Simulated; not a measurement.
# Zr2VSe3: what a guessed cell relaxes into

The task: take a trial cell of Zr2VSe3 to zero force and stress.

Program: an electronic-structure code. Level of theory: DFT PBE, scalar-relativistic, plane waves, PAW. These are calculated values, not measurements.

1 further run of the same task is left out (it didn't finish).

## (1) The system as given

The structure is tetragonal, space group I4/mmm (No. 139). Conventional cell: a = 5.750 Å, b = 5.750 Å, c = 8.599 Å, α = 90.00°, β = 90.00°, γ = 90.00°. Around Zr (site symmetry 4mm) lie 1 Se at 1.74 Å. V (site symmetry 4/mmm) is surrounded by 2 Zr at 2.56 Å and 4 Se at 2.88 Å. Se (site symmetry mmm) has 2 V at 2.88 Å and 2 Se at 2.88 Å in its first shell of neighbours. Se (site symmetry 4/mmm) is surrounded by 2 Zr at 1.74 Å.

Structure file:

```
Zr V Se
1.0
    -2.87516    2.87516    4.29951
     2.87516   -2.87516    4.29951
     2.87516    2.87516   -4.29951
Zr V Se
2 1 3
Direct
  0.70266 0.70266 0.00000
  0.29734 0.29734 0.00000
  0.00000 0.00000 0.00000
  0.50000 0.00000 0.50000
  0.00000 0.50000 0.50000
  0.50000 0.50000 0.00000
```

Recipe of the guess: random cell by space group and Wyckoff sites (I4/mmm, No. 139). The dimensions are guesses.

## (2) The guess as it stands, on a coarse mesh

The input, input.yaml:

```yaml
crystal:
  lattice:
    - [-2.87516343, 2.87516343, 4.29950698]
    - [2.87516343, -2.87516343, 4.29950698]
    - [2.87516343, 2.87516343, -4.29950698]
  atoms:
    - { symbol: Zr, position: [0.70266368, 0.70266368, 0.0] }
    - { symbol: Zr, position: [0.29733632, 0.29733632, 0.0] }
    - { symbol: V, position: [0.0, 0.0, 0.0], spin: 2.0 }
    - { symbol: Se, position: [0.5, 0.0, 0.5] }
    - { symbol: Se, position: [0.0, 0.5, 0.5] }
    - { symbol: Se, position: [0.5, 0.5, 0.0] }
basis:
  ecutwfc: 420
kpoints:
  mp_grid: { grid: [4, 4, 4] }
hamiltonian:
  xc: pbe
scf:
  occupations: { method: gaussian, width: 0.1 }
  lower_state_search: "off"
output:
  forces: true
  stress: true
  eigenvalues: true
  populations: true
magnetization:
  spin_polarized: true
```

On the command line:

```
> dft run input.yaml --threads 1 --pin off --max-ram 2560MiB --backend cpu --events-out ev --progress --plain --runs-dir out
```

Log:

```text
Warning: RAYON_NUM_THREADS=1 ignored (pool sized by the plan → 1); use --threads N
Engine: dft, x86_64-unknown-linux-gnu
Pseudopotentials: kind: paw
Pseudopotential: Zr, paw, valence charge 12, recommended cutoff 420 eV (normal), Zr.paw
Pseudopotential: V, paw, valence charge 13, recommended cutoff 420 eV (normal), V.paw
Pseudopotential: Se, paw, valence charge 16, recommended cutoff 420 eV (normal), Se.paw
Functional definition: PBE
  parameter kappa = 0.804
  parameter beta = 0.06672455060314922
  exchange = pbe_x(kappa = kappa, mu = beta*pi^2/3)
  correlation = pbe_c(beta = beta)
Crystal: 6 atoms, lattice volume = 142.169 Å³
Basis set: ecut = 420 eV, 2783 PW (Γ), exchange–correlation on 80×80×80 points (8 copies of the dense FFT grid, shifted against one another)
Bands: 53, of which v1, the nominal top of the filled ones, is band 43 counted from 1 (42 counted from 0)
Symmetry: 16 space group operations
Space group: I4/mmm (ITA 139), of the structure as read, at distance tolerance 5.2e-5 Å
Magnetic group: BNS 139.531 (UNI 1191), of the structure as read, at distance tolerance 5.2e-5 Å
k-points: 13 of 64
Non-local potential: Zr, projectors of the file, l = 0: 3, l = 1: 2, l = 2: 2, l = 3: 2
Non-local potential: V, projectors of the file, l = 0: 3, l = 1: 2, l = 2: 3, l = 3: 1
Non-local potential: Se, projectors of the file, l = 0: 2, l = 1: 2, l = 2: 3, l = 3: 1
PAW form: soft (Blöchl's): semilocal exchange-correlation on the pseudo side does not see the compensation charge
PAW one-centre angular grid: Zr, 590 points (default); XC on 64 Gauss nodes
PAW one-centre angular grid: V, 590 points (default); XC on 64 Gauss nodes
PAW one-centre angular grid: Se, 590 points (default); XC on 64 Gauss nodes
Initial density: superposition of atomic densities (chi_scale 0.1, normalization cell, long waves kept (reshape's long-wave potential 0.00 eV rms))
Starting moments: Σ|m| = 2 μB on 1 of 6 sites
Initial wavefunctions: pseudopotential atomic-orbital guess
Functional: x = pbe(κ = 0.804, μ = 0.2195149727645171), c = pbe(β = 0.06672455060314922)
SCF iter   1: F=—  HF=-27678.510749 eV  |F-HF|=—  |Δ(HF+E_count)|=         —  Δρ=9.33e-2 (↑9.33e-2 ↓7.33e-2)  dr2=8.89e1  dr2_m=3.47e-1  M=2.914 μB ∫|m|=3.036 μB  β_m=1.00  ethr=3.10e-3  ⟨swp⟩=5.9  Hψ=4890  notcnv=0
preconditioner: auto → Kerker (q_TF=auto, 2.504 Å⁻¹)  [metal: Δε(μ)=0.013 eV  Ē_g=5.764 eV  σ=0.100 eV  W_gap=0.07  n_scr=34 (ndim 8)  ℏωp=17.3 eV  f_vac=0.000  D(μ)=9.72/eV (n_scr^D=112)]
spin=Collinear: Kerker preconditioning applied to the charge; magnetization (m = ρ↑ − ρ↓) channel mixes plain (no charge-response kernel on spin).
SCF iter   2: F=—  HF=-27669.759784 eV  |F-HF|=—  |Δ(HF+E_count)|=    8.75e0  Δρ=8.62e-2 (↑8.62e-2 ↓4.31e-2)  dr2=3.88e1  dr2_m=1.63e0  M=1.075 μB ∫|m|=1.520 μB  β_m=0.30  ethr=3.10e-3  ⟨swp⟩=3.1  Hψ=3053  notcnv=0  defer=70
SCF iter   3: F=—  HF=-27667.502144 eV  |F-HF|=—  |Δ(HF+E_count)|=    2.26e0  Δρ=6.60e-2 (↑6.60e-2 ↓4.22e-2)  dr2=3.14e1  dr2_m=2.55e-1  M=2.275 μB ∫|m|=2.942 μB  β_m=1.00  ethr=3.10e-3  ⟨swp⟩=3.1  Hψ=2911  notcnv=0  defer=65
SCF iter   4: F=—  HF=-27665.168207 eV  |F-HF|=—  |Δ(HF+E_count)|=    2.33e0  Δρ=1.45e-2 (↑1.45e-2 ↓1.27e-2)  dr2=1.64e0  dr2_m=2.42e-2  M=2.026 μB ∫|m|=3.046 μB  β_m=1.00  ethr=3.10e-3  ⟨swp⟩=3.1  Hψ=2685  notcnv=0  defer=44
SCF iter   5: F=—  HF=-27665.021550 eV  |F-HF|=—  |Δ(HF+E_count)|=   1.47e-1  Δρ=1.84e-2 (↑1.84e-2 ↓7.16e-3)  dr2=1.18e0  dr2_m=6.92e-2  M=1.622 μB ∫|m|=2.993 μB  β_m=0.30  ethr=1.93e-3  ⟨swp⟩=3.0  Hψ=2715  notcnv=0  defer=52
SCF iter   6: F=—  HF=-27664.908454 eV  |F-HF|=—  |Δ(HF+E_count)|=   1.13e-1  Δρ=3.81e-3 (↑3.81e-3 ↓3.53e-3)  dr2=3.72e-2  dr2_m=9.14e-3  M=1.824 μB ∫|m|=3.292 μB  β_m=1.00  ethr=1.38e-3  ⟨swp⟩=2.3  Hψ=1728  notcnv=0  defer=54
SCF iter   7: F=—  HF=-27664.919030 eV  |F-HF|=—  |Δ(HF+E_count)|=   1.06e-2  Δρ=2.62e-3 (↑2.62e-3 ↓2.55e-3)  dr2=1.96e-2  dr2_m=5.86e-3  M=1.693 μB ∫|m|=3.550 μB  β_m=1.00  ethr=4.38e-5  ⟨swp⟩=2.0  Hψ=2541  notcnv=0  defer=53
SCF iter   8: F=—  HF=-27664.928819 eV  |F-HF|=—  |Δ(HF+E_count)|=   9.79e-3  Δρ=2.16e-3 (↑2.16e-3 ↓1.29e-3)  dr2=8.02e-3  dr2_m=2.98e-3  M=1.565 μB ∫|m|=3.759 μB  β_m=1.00  ethr=2.30e-5  ⟨swp⟩=2.0  Hψ=2411  notcnv=0  defer=51
SCF iter   9: F=—  HF=-27664.936262 eV  |F-HF|=—  |Δ(HF+E_count)|=   7.44e-3  Δρ=1.80e-3 (↑1.80e-3 ↓1.03e-3)  dr2=7.01e-3  dr2_m=2.01e-3  M=1.431 μB ∫|m|=3.940 μB  β_m=0.30  ethr=9.44e-6  ⟨swp⟩=2.2  Hψ=2132  notcnv=0  defer=51
Mixer restart at iter 9: flushing history
spin-set hold released at iteration 9 (site moments contracting): the magnetisation degrees of freedom join the quasi-Newton model from the next iteration; the mixer history was flushed
SCF iter  10: F=—  HF=-27664.940616 eV  |F-HF|=—  |Δ(HF+E_count)|=   4.35e-3  Δρ=1.30e-3 (↑1.11e-3 ↓1.30e-3)  dr2=2.15e-3  dr2_m=1.40e-3  M=1.370 μB ∫|m|=3.959 μB  β_m=0.42  ethr=8.25e-6  ⟨swp⟩=1.6  Hψ=1380  notcnv=0  defer=51
SCF iter  11: F=—  HF=-27664.945601 eV  |F-HF|=—  |Δ(HF+E_count)|=   4.98e-3  Δρ=3.60e-3 (↑3.60e-3 ↓8.13e-4)  dr2=3.08e-2  dr2_m=5.10e-3  M=1.359 μB ∫|m|=4.098 μB  β_m=0.17  ethr=2.53e-6  ⟨swp⟩=2.0  Hψ=2208  notcnv=0  defer=51  recentre
SCF iter  12: F=—  HF=-27664.945230 eV  |F-HF|=—  |Δ(HF+E_count)|=   3.71e-4  Δρ=1.17e-3 (↑9.63e-4 ↓1.17e-3)  dr2=7.92e-4  dr2_m=1.28e-3  M=1.310 μB ∫|m|=4.054 μB  β_m=0.15  ethr=2.53e-6  ⟨swp⟩=2.0  Hψ=1980  notcnv=0  defer=51
SCF iter  13: F=—  HF=-27664.950231 eV  |F-HF|=—  |Δ(HF+E_count)|=   5.00e-3  Δρ=9.44e-4 (↑8.21e-4 ↓9.44e-4)  dr2=4.23e-4  dr2_m=9.11e-4  M=1.219 μB ∫|m|=4.181 μB  β_m=0.31  ethr=9.32e-7  ⟨swp⟩=2.0  Hψ=2334  notcnv=0  defer=50
SCF iter  14: F=—  HF=-27664.956371 eV  |F-HF|=—  |Δ(HF+E_count)|=   6.14e-3  Δρ=3.18e-4 (↑3.18e-4 ↓1.86e-4)  dr2=2.33e-4  dr2_m=6.28e-5  M=1.037 μB ∫|m|=4.438 μB  β_m=0.50  ethr=4.98e-7  ⟨swp⟩=3.1  Hψ=2771  notcnv=0  defer=50
SCF iter  15: F=—  HF=-27664.956721 eV  |F-HF|=—  |Δ(HF+E_count)|=   3.50e-4  Δρ=1.53e-4 (↑1.53e-4 ↓1.39e-4)  dr2=8.67e-5  dr2_m=1.59e-5  M=1.005 μB ∫|m|=4.477 μB  β_m=0.75  ethr=2.74e-7  ⟨swp⟩=2.0  Hψ=1919  notcnv=0  defer=50
SCF iter  16: F=—  HF=-27664.956799 eV  |F-HF|=—  |Δ(HF+E_count)|=   7.87e-5  Δρ=1.63e-4 (↑1.63e-4 ↓8.53e-5)  dr2=9.63e-5  dr2_m=1.02e-5  M=0.992 μB ∫|m|=4.480 μB  β_m=0.75  ethr=1.02e-7  ⟨swp⟩=2.0  Hψ=1871  notcnv=0  defer=50
SCF iter  17: F=—  HF=-27664.956822 eV  |F-HF|=—  |Δ(HF+E_count)|=   2.21e-5  Δρ=7.60e-5 (↑7.60e-5 ↓1.58e-5)  dr2=1.27e-5  dr2_m=2.37e-6  M=0.980 μB ∫|m|=4.499 μB  β_m=0.87  ethr=1.02e-7  ⟨swp⟩=2.0  Hψ=1657  notcnv=0  defer=50
SCF iter  18: F=—  HF=-27664.956822 eV  |F-HF|=—  |Δ(HF+E_count)|=   1.04e-7  Δρ=1.59e-5 (↑1.59e-5 ↓4.50e-6)  dr2=7.22e-7  dr2_m=1.08e-7  M=0.979 μB ∫|m|=4.500 μB  β_m=0.94  ethr=1.49e-8  ⟨swp⟩=1.9  Hψ=1432  notcnv=0  defer=50
iter 19 met the thresholds in force, and the SCF goes on: an eigenvalue changes by 0.70 meV, over its tolerance of 0.50 meV (output.eigenvalues, Limitations)
SCF iter  19: F=-27664.956822 eV  HF=-27664.956822 eV  |F-HF|=1.90e-8  |Δ(HF+E_count)|=   5.04e-8  Δρ=2.46e-6 (↑2.46e-6 ↓1.75e-6)  dr2=3.93e-8  dr2_m=1.90e-9  M=0.980 μB ∫|m|=4.499 μB  β_m=0.97  ethr=1.18e-10  ⟨swp⟩=9.8  Hψ=5955  notcnv=0
SCF iter  20: F=-27664.956822 eV  HF=-27664.956822 eV  |F-HF|=1.03e-8  |Δ(HF+E_count)|=   5.90e-9  Δρ=1.88e-6 (↑1.88e-6 ↓1.16e-6)  dr2=1.53e-8  dr2_m=1.50e-9  M=0.980 μB ∫|m|=4.499 μB  ethr=4.62e-11  ⟨swp⟩=2.0  Hψ=4262  notcnv=0
SCF 1 converged in 20 iterations: F = -27664.956822 eV  dr2 = 1.53e-8
SCF converged after 20 iterations
an eigenvalue changed by more than its tolerance at an iteration that met the thresholds in force, so the SCF went on 1 time: the last check found none over its tolerance
Magnetization: 0.9795 μB (42.9898 up, 42.0102 down)
Absolute magnetization: 4.4982 μB (∫|ρ↑−ρ↓|, with the PAW one-centre terms)
Spin contamination: 1.5453 ħ² per cell (⟨S²⟩ above its minimum at these occupations)
Per-site moments (μB) at R_I (Å): [(-0.1706767784747489, 0.7188669730708013), (-0.17067677847474882, 0.7188669730708013), (2.2231031416577136, 1.054679656179199), (-0.018759947751371388, 1.1860049148750003), (-0.018759947751371457, 1.1860049148750003), (-0.01641660619283684, 0.7188669730708013)]
Free energy (F): -27664.956822 eV
Harris-Foulkes:  -27664.956822 eV  (|F-HF|=1.03e-8)
Internal energy: -27664.911207 eV  (E = F + TS)
E sigma→0 (E₀):  -27664.934014 eV
Entropy (-TS):   -0.045615 eV (-7.603 meV/atom)
Fermi energy:    10.820853 eV
--- Per-component energies (eV) ---
  E_band       = -1579.350042
  E_kinetic    = 1405.522693
  E_local      = -11195.730250  (includes V_loc(G=0)·N_el)
  E_nonlocal   = -1653.742518
  E_hartree    = 5213.193877
  E_xc         = -775.503692
  E_vxc        = -853.495574  (∫ρ·V_xc dr)
  E_paw        = -12761.755617  (= ΣΔE_a)
  E_vpaw       = 291.706562  (= ΣTr[D̂ρ^β])
  E_aug_tail   = -0.001476  (compensation charges beyond the density's cutoff)
  E_ewald      = -7896.894225
  E_smearing   = -0.045615  (= −TS)
  E_closure    = -0.000000  (closes the sum)
  Σ components = -27664.956822   (vs F -27664.956822, Δ=0.00e0)
--- Forces (eV/Å), atoms counted from 1 ---
  atom   1  Zr     0.00000000     0.00000000    39.05759246
  atom   2  Zr     0.00000000     0.00000000   -39.05759246
  atom   3  V     -0.00000000     0.00000000     0.00000000
  atom   4  Se     0.00000000     0.00000000     0.00000000
  atom   5  Se    -0.00000000     0.00000000    -0.00000000
  atom   6  Se     0.00000000     0.00000000    -0.00000000
  max |Σ_I F_I| component: 7.11e-15 eV/Å
--- Stress (GPa, compression-positive) ---
       -3.868535       0.000000       0.000000
        0.000000      -3.868535       0.000000
        0.000000       0.000000     154.098125
  P = ⅓ Tr σ = 48.7870 GPa (487.870 kbar)
--- Band table (eV; the first three rows and the last of 26) ---
  k-point 0 ↑: bands = ["-54.1317", "-40.7263", "-39.3097", "-39.3097", "-38.8128", "-38.8126", "-38.3426", "-37.4351", "-37.2791", "-37.2787", "-37.2693", "-37.2690", "-37.2663", "-37.2663", "-37.2478", "-37.2476", "-37.2445", "-37.2445", "-28.0714", "-28.0268", "-28.0268", "-18.2377", "-17.8588", "-16.1514", "-16.1514", "-16.0689", "-16.0689", "-3.4035", "-2.0170", "-0.6233", "3.3530", "3.3530", "7.2491", "7.8667", "7.8900", "7.8900", "8.4895", "9.2152", "9.2152", "9.3339", "9.4654", "9.9593", "10.5584", "10.5584", "10.5913", "11.4106", "11.4653", "11.9359", "11.9359", "12.6383", "13.3947", "13.5835", "13.9552"]
  k-point 1 ↑: bands = ["-54.1317", "-40.7262", "-39.3097", "-39.3097", "-38.8128", "-38.8126", "-38.3432", "-37.4342", "-37.2792", "-37.2790", "-37.2692", "-37.2690", "-37.2663", "-37.2663", "-37.2478", "-37.2477", "-37.2445", "-37.2445", "-28.0714", "-28.0268", "-28.0267", "-18.2385", "-17.8586", "-16.1679", "-16.1503", "-16.0707", "-16.0537", "-3.0739", "-2.1935", "-1.1339", "4.0469", "4.1323", "6.4545", "7.1501", "7.7030", "7.8260", "8.1518", "8.3708", "9.2330", "9.4806", "9.7483", "9.8632", "10.1545", "11.2905", "11.3241", "11.4222", "11.6784", "11.8883", "12.2370", "12.7183", "13.1550", "13.1753", "13.6169"]
  k-point 2 ↑: bands = ["-54.1317", "-40.7261", "-39.3097", "-39.3097", "-38.8127", "-38.8126", "-38.3438", "-37.4334", "-37.2793", "-37.2793", "-37.2691", "-37.2691", "-37.2663", "-37.2663", "-37.2478", "-37.2477", "-37.2445", "-37.2445", "-28.0713", "-28.0267", "-28.0267", "-18.2393", "-17.8583", "-16.1844", "-16.1492", "-16.0726", "-16.0385", "-2.4055", "-2.3487", "-1.9430", "5.1465", "5.2515", "5.5993", "6.9017", "7.0666", "7.5308", "7.7778", "7.9049", "8.0241", "9.7419", "9.7973", "10.2260", "10.5368", "10.7447", "11.9593", "12.0163", "12.2174", "12.2365", "12.4441", "12.7292", "13.3436", "13.4603", "13.9452"]
  k-point 12 ↓: bands = ["-51.8406", "-40.8365", "-39.3475", "-39.3475", "-38.8117", "-38.8095", "-38.6665", "-37.6549", "-37.2852", "-37.2850", "-37.2804", "-37.2801", "-37.2625", "-37.2625", "-37.2483", "-37.2483", "-37.2468", "-37.2468", "-25.8179", "-25.7462", "-25.7462", "-18.5972", "-18.2305", "-16.5703", "-16.5703", "-16.4283", "-16.4283", "-3.1409", "-2.1659", "-0.8669", "3.3810", "3.3810", "5.8796", "7.3544", "7.3544", "8.0791", "8.9513", "9.5131", "9.5131", "10.1527", "10.1527", "10.5364", "10.5699", "11.1655", "11.3300", "12.3567", "12.3605", "12.6317", "12.7916", "12.9896", "12.9896", "13.2773", "13.4730"]
--- Löwdin populations: 6 sites ---
  site symbol       q [e]    m [muB]
     0     Zr     12.1069    -0.8467
     1     Zr     12.1069    -0.8467
     2      V     12.4332     2.7362
     3     Se     16.5430    -0.0396
     4     Se     16.5430    -0.0396
     5     Se     14.7643     0.0674
  spilling = 0.005914 (of n_electrons = 85.000000)
```

Wall time 79 s (1 thread of Intel Xeon at 2.50GHz (Skylake/Cascade Lake), shared host); peak memory 0.56 GiB.

Site by site:

| atom | moment in the atom's sphere (μB) | Löwdin electrons |
| --- | --- | --- |
| Zr1 | -0.17 | 12.11 |
| Zr2 | -0.17 | 12.11 |
| V3 | 2.22 | 12.43 |
| Se4 | -0.02 | 16.54 |
| Se5 | -0.02 | 16.54 |
| Se6 | -0.02 | 14.76 |

The Löwdin counts miss 0.50 of the 85 electrons, which the atomic orbitals do not span, so they are no charges.

From the probe: pressure 48.8 GPa, largest force 39.06 eV/Å, gap on this mesh none (metal). A guess like this is first relaxed loosely on the coarse mesh.

(Part 1 of 4 ends here.)
